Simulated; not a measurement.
**C2H4BN: geometry optimisation**

Aim: relax C2H4BN at this level.

Program: an electronic-structure code. Level of theory: RKS r2SCAN-D4/def2-SVP. These are calculated values, not measurements.

## (1) The system as given


Atoms are counted from 1 here; the program's logs count them from 0.

Bond lengths: N1–C2 1.198 Å, N1–H5 1.020 Å, C2–B3 1.505 Å, B3–C4 1.468 Å, B3–H6 1.218 Å, C4–H7 1.104 Å, C4–H8 1.104 Å. Angles: C2–N1–H5 140.7°, N1–C2–B3 175.6°, C2–B3–C4 114.9°, C2–B3–H6 117.2°, C4–B3–H6 127.9°, B3–C4–H7 122.3°, B3–C4–H8 123.8°, H7–C4–H8 113.9°.

As a file:

| atom | x (Å) | y (Å) | z (Å) |
| --- | --- | --- | --- |
| N1 | -1.04389 | 1.80313 | -0.53748 |
| C2 | -0.25820 | 0.98273 | -0.15717 |
| B3 | 0.67047 | -0.05185 | 0.41970 |
| C4 | 0.22362 | -1.44114 | 0.26032 |
| H5 | -1.29252 | 2.32868 | -1.37517 |
| H6 | 1.69882 | 0.34873 | 0.93575 |
| H7 | 0.82069 | -2.29804 | 0.61876 |
| H8 | -0.72689 | -1.72945 | -0.22051 |

## (2) Relaxation

input.yaml

```yaml
crystal:
  periodic: [false, false, false]
  atoms:
    - { symbol: "N", position_ang: [-1.043894, 1.80313, -0.53748] }
    - { symbol: C, position_ang: [-0.2582, 0.982732, -0.157171] }
    - { symbol: B, position_ang: [0.670474, -0.051848, 0.419701] }
    - { symbol: C, position_ang: [0.223622, -1.441142, 0.26032] }
    - { symbol: H, position_ang: [-1.292525, 2.328679, -1.375168] }
    - { symbol: H, position_ang: [1.698824, 0.348734, 0.935746] }
    - { symbol: H, position_ang: [0.82069, -2.298037, 0.61876] }
    - { symbol: H, position_ang: [-0.726892, -1.729449, -0.220508] }
basis:
  gaussian: { orbitals: def2-SVP }
hamiltonian:
  xc: r2scan
  dispersion: d4
output:
  forces: true
relax:
  f_tol: 0.003
  max_steps: 120
```

The run is started by

```console
> dft run input.yaml --threads 1 --pin off --max-ram 2560MiB --backend cpu --events-out ev --progress --plain --runs-dir out
```

Standard output:

```text
Warning: RAYON_NUM_THREADS=1 ignored (pool sized by the plan → 1); use --threads N
The last accepted step is kept in <dir> (removed where the run ends without a failure and the disk answers)
Engine: dft, x86_64-unknown-linux-gnu
Functional definition: r2SCAN
  parameter k0 = 0.174
  parameter k1 = 0.065
  parameter a1 = 4.9479
  exchange = r2scan_x(k0 = k0, k1 = k1, a1 = a1)
  correlation = r2scan_c
874 factors; their error is unknown
mean field evaluation 1: about -4289.6303 eV, gradient 5.3e1 eV
mean field evaluation 2: about -4256.6507 eV, gradient 1.1e2 eV
mean field evaluation 4: about -4296.0402 eV, gradient 2.3e1 eV
mean field evaluation 8: about -4297.5221 eV, gradient 1.4e-1 eV
mean field evaluation 16: about -4297.4937 eV, gradient 1.9e-4 eV
mean field -4297.49368994 eV, -157.9299801594 hartree, gradient 6.0e-6 eV, S^2 0.000000; 0 other end points of the search recorded, 0 dependent functions left out
the calculation of the forces begins
reference -4297.49369882 eV, -157.9299804857 hartree; 14, 14 occupied and 62, 62 virtual orbitals, 874 factors
relax step   1: F+E_penalty+E_count = -4297.52219591 eV  Δ(F+E_penalty+E_count) = +0.000e0 eV  max|allowed force component| = 5.242e-1 eV/Å  Δτ_max = 0.0000 Å  (29 SCF iters, accepted)
these checks for a lower state are left out or cut short: starts, cluster_reference, orbital_swaps, neighbouring_geometries, increment
874 factors; their error is unknown
mean field -4297.50166620 eV, -157.9302732816 hartree, gradient 8.5e-6 eV, S^2 0.000000; 0 other end points of the search recorded, 0 dependent functions left out
the calculation of the forces begins
reference -4297.50167505 eV, -157.9302736067 hartree; 14, 14 occupied and 62, 62 virtual orbitals, 874 factors
relax step   2: F+E_penalty+E_count = -4297.53022764 eV  Δ(F+E_penalty+E_count) = -8.032e-3 eV  max|allowed force component| = 6.446e-2 eV/Å  Δτ_max = 0.0182 Å  (33 SCF iters, accepted)
these checks for a lower state are left out or cut short: starts, cluster_reference, orbital_swaps, neighbouring_geometries, increment
874 factors; their error is unknown
mean field evaluation 32: about -4297.5019 eV, gradient 8.1e-6 eV
mean field -4297.50192468 eV, -157.9302827807 hartree, gradient 8.1e-6 eV, S^2 0.000000; 0 other end points of the search recorded, 0 dependent functions left out
the calculation of the forces begins
reference -4297.50193352 eV, -157.9302831054 hartree; 14, 14 occupied and 62, 62 virtual orbitals, 874 factors
relax step   3: F+E_penalty+E_count = -4297.53050225 eV  Δ(F+E_penalty+E_count) = -2.746e-4 eV  max|allowed force component| = 3.892e-2 eV/Å  Δτ_max = 0.0072 Å  (33 SCF iters, accepted)
these checks for a lower state are left out or cut short: starts, cluster_reference, orbital_swaps, neighbouring_geometries, increment
874 factors; their error is unknown
mean field -4297.50215207 eV, -157.9302911368 hartree, gradient 8.2e-6 eV, S^2 0.000000; 0 other end points of the search recorded, 0 dependent functions left out
the calculation of the forces begins
reference -4297.50216090 eV, -157.9302914614 hartree; 14, 14 occupied and 62, 62 virtual orbitals, 874 factors
relax step   4: F+E_penalty+E_count = -4297.53073775 eV  Δ(F+E_penalty+E_count) = -2.355e-4 eV  max|allowed force component| = 1.712e-2 eV/Å  Δτ_max = 0.0100 Å  (32 SCF iters, accepted)
these checks for a lower state are left out or cut short: starts, cluster_reference, orbital_swaps, neighbouring_geometries, increment
874 factors; their error is unknown
mean field -4297.50216425 eV, -157.9302915846 hartree, gradient 8.2e-6 eV, S^2 0.000000; 0 other end points of the search recorded, 0 dependent functions left out
the calculation of the forces begins
reference -4297.50217308 eV, -157.9302919091 hartree; 14, 14 occupied and 62, 62 virtual orbitals, 874 factors
relax step   5: F+E_penalty+E_count = -4297.53075878 eV  Δ(F+E_penalty+E_count) = -2.104e-5 eV  max|allowed force component| = 1.703e-2 eV/Å  Δτ_max = 0.0061 Å  (32 SCF iters, accepted)
these checks for a lower state are left out or cut short: starts, cluster_reference, orbital_swaps, neighbouring_geometries, increment
874 factors; their error is unknown
mean field -4297.50219076 eV, -157.9302925586 hartree, gradient 1.4e-5 eV, S^2 0.000000; 0 other end points of the search recorded, 0 dependent functions left out
the calculation of the forces begins
reference -4297.50219959 eV, -157.9302928831 hartree; 14, 14 occupied and 62, 62 virtual orbitals, 874 factors
relax step   6: F+E_penalty+E_count = -4297.53078542 eV  Δ(F+E_penalty+E_count) = -2.664e-5 eV  max|allowed force component| = 2.790e-3 eV/Å  Δτ_max = 0.0027 Å  (24 SCF iters, accepted)
874 factors; their error is unknown
mean field evaluation 64: about -4297.5353 eV, gradient 1.5e-1 eV
mean field -4297.50219076 eV, -157.9302925586 hartree, gradient 1.4e-5 eV, S^2 0.000000; 1 other end points of the search recorded, 0 dependent functions left out
the calculation of the forces begins
reference -4297.50219959 eV, -157.9302928831 hartree; 14, 14 occupied and 62, 62 virtual orbitals, 874 factors
Total energy: -4297.53079425 eV, -157.9313437178 hartree
Atom 0 at    -1.038992     1.783303    -0.538204 Å, force     0.000839    -0.000486     0.001148 eV/Å
Atom 1 at    -0.252210     0.978806    -0.153635 Å, force    -0.000855     0.001320    -0.002790 eV/Å
Atom 2 at     0.680438    -0.050326     0.426167 Å, force     0.000865     0.000030     0.000433 eV/Å
Atom 3 at     0.221820    -1.427561     0.257218 Å, force    -0.000797    -0.000486     0.000544 eV/Å
Atom 4 at    -1.297506     2.299662    -1.370151 Å, force    -0.000132    -0.000478     0.000655 eV/Å
Atom 5 at     1.701217     0.347230     0.939740 Å, force    -0.000358    -0.000336     0.000266 eV/Å
Atom 6 at     0.802466    -2.289868     0.607512 Å, force     0.000009     0.000496    -0.000077 eV/Å
Atom 7 at    -0.725134    -1.698445    -0.224448 Å, force     0.000430    -0.000060    -0.000180 eV/Å
Dipole moment:    -0.383004     0.429430    -0.474633 e Å
```

Run time: 14 s. Hardware: 1 thread of Intel Xeon 6975P-C (Granite Rapids), shared host; peak memory 0.17 GiB.

The steps of the relaxation:

| step | energy from step 1 (eV) | largest force component (eV/Å) |
| --- | --- | --- |
| 1 | 0.0000 | 0.5242 |
| 2 | -0.0080 | 0.0645 |
| 3 | -0.0083 | 0.0389 |
| 4 | -0.0085 | 0.0171 |
| 5 | -0.0086 | 0.0170 |
| 6 | -0.0086 | 0.0028 |

Bond lengths before and after, largest changes first:

| bond | before (Å) | after (Å) | change (Å) |
| --- | --- | --- | --- |
| N1–C2 | 1.198 | 1.189 | -0.009 |
| B3–H6 | 1.218 | 1.210 | -0.008 |
| C4–H7 | 1.104 | 1.097 | -0.007 |
| C4–H8 | 1.104 | 1.096 | -0.007 |
| N1–H5 | 1.020 | 1.013 | -0.007 |
| B3–C4 | 1.468 | 1.461 | -0.007 |
| C2–B3 | 1.505 | 1.505 | -0.000 |

## (3) Summary of results

| quantity | value |
| --- | --- |
| energy gained | 0.0086 eV |
| root mean square move | 0.020 Å |
| dipole moment | 3.58 D |

**Reading.** Bond lengths: N1–C2 1.189 Å, N1–H5 1.013 Å, C2–B3 1.505 Å, B3–C4 1.461 Å, B3–H6 1.210 Å, C4–H7 1.097 Å, C4–H8 1.096 Å. Angles: C2–N1–H5 141.2°, N1–C2–B3 175.7°, C2–B3–C4 113.9°, C2–B3–H6 117.5°, C4–B3–H6 128.6°, B3–C4–H7 122.5°, B3–C4–H8 123.7°, H7–C4–H8 113.8°. No frequencies were computed here.
